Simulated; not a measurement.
# Zr16BrO31: the cost of one run

Method: DFT, PBE, plane-wave PAW, default files, scalar-relativistic, as far as a step names no other.

1 further run of the same task is left out (it didn't finish).

**1. Starting point**

It takes space group P1 (No. 1, triclinic). The conventional cell has a = 8.895 Å, b = 8.895 Å, c = 8.895 Å, α = 107.50°, β = 110.40°, γ = 110.54°. Zr (site symmetry 1) is surrounded by 7 O at 2.05 to 2.26 Å. Zr (site symmetry 1) is surrounded by 6 O at 2.05 to 2.26 Å and 1 Br at 2.14 Å. Zr (site symmetry 1) has 6 O at 2.05 to 2.26 Å and 1 Br at 2.11 Å as nearest neighbours. Only part of the 48 independent sites is listed.

As a file:

```cif
data_structure
_symmetry_space_group_name_H-M 'P1'
_symmetry_Int_Tables_number 1
_cell_length_a 8.8954
_cell_length_b 8.8954
_cell_length_c 8.8954
_cell_angle_alpha 107.499
_cell_angle_beta 110.396
_cell_angle_gamma 110.537
_cell_volume 541.36
loop_
_atom_site_label
_atom_site_type_symbol
_atom_site_symmetry_multiplicity
_atom_site_Wyckoff_symbol
_atom_site_fract_x
_atom_site_fract_y
_atom_site_fract_z
_atom_site_occupancy
Zr1 Zr 1 a 0.25850 0.14850 0.14000 1
Zr2 Zr 1 a 0.75850 0.14850 0.64000 1
Zr3 Zr 1 a 0.75850 0.64850 0.14000 1
Zr4 Zr 1 a 0.25850 0.64850 0.64000 1
Zr5 Zr 1 a 0.74150 0.85150 0.86000 1
Zr6 Zr 1 a 0.24150 0.85150 0.36000 1
Zr7 Zr 1 a 0.24150 0.35150 0.86000 1
Zr8 Zr 1 a 0.74150 0.35150 0.36000 1
Zr9 Zr 1 a 0.49150 0.63150 0.39000 1
Zr10 Zr 1 a 0.99150 0.63150 0.89000 1
Zr11 Zr 1 a 0.99150 0.13150 0.39000 1
Zr12 Zr 1 a 0.49150 0.13150 0.89000 1
Zr13 Zr 1 a 0.50850 0.36850 0.61000 1
Zr14 Zr 1 a 0.00850 0.36850 0.11000 1
Zr15 Zr 1 a 0.00850 0.86850 0.61000 1
Zr16 Zr 1 a 0.50850 0.86850 0.11000 1
O1 O 1 a 0.08700 0.21450 0.23350 1
O2 O 1 a 0.58700 0.21450 0.73350 1
O3 O 1 a 0.58700 0.71450 0.23350 1
O4 O 1 a 0.08700 0.71450 0.73350 1
O5 O 1 a 0.76900 0.78550 0.62250 1
O6 O 1 a 0.26900 0.78550 0.12250 1
O7 O 1 a 0.26900 0.28550 0.62250 1
O8 O 1 a 0.76900 0.28550 0.12250 1
O9 O 1 a 0.51900 0.89650 0.48350 1
O10 O 1 a 0.01900 0.89650 0.98350 1
O11 O 1 a 0.01900 0.39650 0.48350 1
O12 O 1 a 0.51900 0.39650 0.98350 1
O13 O 1 a 0.33700 0.10350 0.37250 1
O14 O 1 a 0.83700 0.10350 0.87250 1
O15 O 1 a 0.83700 0.60350 0.37250 1
O16 O 1 a 0.33700 0.60350 0.87250 1
Br1 Br 1 a 0.76850 0.38300 0.61450 1
O17 O 1 a 0.26850 0.38300 0.11450 1
O18 O 1 a 0.26850 0.88300 0.61450 1
O19 O 1 a 0.76850 0.88300 0.11450 1
O20 O 1 a 0.48150 0.61700 0.63550 1
O21 O 1 a 0.98150 0.61700 0.13550 1
O22 O 1 a 0.98150 0.11700 0.63550 1
O23 O 1 a 0.48150 0.11700 0.13550 1
O24 O 1 a 0.73150 0.59600 0.86450 1
O25 O 1 a 0.23150 0.59600 0.36450 1
O26 O 1 a 0.23150 0.09600 0.86450 1
O27 O 1 a 0.73150 0.09600 0.36450 1
O28 O 1 a 0.51850 0.40400 0.38550 1
O29 O 1 a 0.01850 0.40400 0.88550 1
O30 O 1 a 0.01850 0.90400 0.38550 1
O31 O 1 a 0.51850 0.90400 0.88550 1
```

Atom 33 of the input is the impurity.

**2. Single point at the given positions**

The input, input.yaml:

```yaml
crystal:
  lattice:
    - [-5.26, 5.068, 5.077]
    - [5.26, -5.068, 5.077]
    - [5.26, 5.068, -5.077]
  atoms:
    - { symbol: Zr, position: [0.7415, 0.86, 0.8515] }
    - { symbol: Zr, position: [0.2415, 0.36, 0.8515] }
    - { symbol: Zr, position: [0.2415, 0.86, 0.3515] }
    - { symbol: Zr, position: [0.7415, 0.36, 0.3515] }
    - { symbol: Zr, position: [0.2585, 0.14, 0.1485] }
    - { symbol: Zr, position: [0.7585, 0.64, 0.1485] }
    - { symbol: Zr, position: [0.7585, 0.14, 0.6485] }
    - { symbol: Zr, position: [0.2585, 0.64, 0.6485] }
    - { symbol: Zr, position: [0.5085, 0.61, 0.3685] }
    - { symbol: Zr, position: [0.0085, 0.11, 0.3685] }
    - { symbol: Zr, position: [0.0085, 0.61, 0.8685] }
    - { symbol: Zr, position: [0.5085, 0.11, 0.8685] }
    - { symbol: Zr, position: [0.4915, 0.39, 0.6315] }
    - { symbol: Zr, position: [0.9915, 0.89, 0.6315] }
    - { symbol: Zr, position: [0.9915, 0.39, 0.1315] }
    - { symbol: Zr, position: [0.4915, 0.89, 0.1315] }
    - { symbol: O, position: [0.913, 0.7665, 0.7855] }
    - { symbol: O, position: [0.413, 0.2665, 0.7855] }
    - { symbol: O, position: [0.413, 0.7665, 0.2855] }
    - { symbol: O, position: [0.913, 0.2665, 0.2855] }
    - { symbol: O, position: [0.231, 0.3775, 0.2145] }
    - { symbol: O, position: [0.731, 0.8775, 0.2145] }
    - { symbol: O, position: [0.731, 0.3775, 0.7145] }
    - { symbol: O, position: [0.231, 0.8775, 0.7145] }
    - { symbol: O, position: [0.481, 0.5165, 0.1035] }
    - { symbol: O, position: [0.981, 0.0165, 0.1035] }
    - { symbol: O, position: [0.981, 0.5165, 0.6035] }
    - { symbol: O, position: [0.481, 0.0165, 0.6035] }
    - { symbol: O, position: [0.663, 0.6275, 0.8965] }
    - { symbol: O, position: [0.163, 0.1275, 0.8965] }
    - { symbol: O, position: [0.163, 0.6275, 0.3965] }
    - { symbol: O, position: [0.663, 0.1275, 0.3965] }
    - { symbol: Br, position: [0.2315, 0.3855, 0.617] }
    - { symbol: O, position: [0.7315, 0.8855, 0.617] }
    - { symbol: O, position: [0.7315, 0.3855, 0.117] }
    - { symbol: O, position: [0.2315, 0.8855, 0.117] }
    - { symbol: O, position: [0.5185, 0.3645, 0.383] }
    - { symbol: O, position: [0.0185, 0.8645, 0.383] }
    - { symbol: O, position: [0.0185, 0.3645, 0.883] }
    - { symbol: O, position: [0.5185, 0.8645, 0.883] }
    - { symbol: O, position: [0.2685, 0.1355, 0.404] }
    - { symbol: O, position: [0.7685, 0.6355, 0.404] }
    - { symbol: O, position: [0.7685, 0.1355, 0.904] }
    - { symbol: O, position: [0.2685, 0.6355, 0.904] }
    - { symbol: O, position: [0.4815, 0.6145, 0.596] }
    - { symbol: O, position: [0.9815, 0.1145, 0.596] }
    - { symbol: O, position: [0.9815, 0.6145, 0.096] }
    - { symbol: O, position: [0.4815, 0.1145, 0.096] }
total_charge: 1
kpoints:
  mp_grid: { grid: [3, 3, 3] }
scf:
  occupations: { method: fermi_dirac, width: 0.01 }
hamiltonian:
  xc: pbe
  pseudopotentials: { kind: paw }
output:
  forces: true
  stress: true
  populations: true
  efg:
    quadrupole_moments_barn: { Zr: -0.176, O: -0.02558, Br: 0.2579 }
    contact_densities: true
  write_density: true
  write_potential: true
  elf: true
  volumetric_format: npy
```

Launch:

```sh
> dft run input.yaml --threads 4 --pin off --max-ram 8192MiB --backend cpu --events-out ev --progress --plain --runs-dir out
```

**Question.** How long does this run take on 4 threads of Arm Neoverse V1, shared host, and how much memory does it need?

About 2.3 min, with a peak of 3.3 GiB.
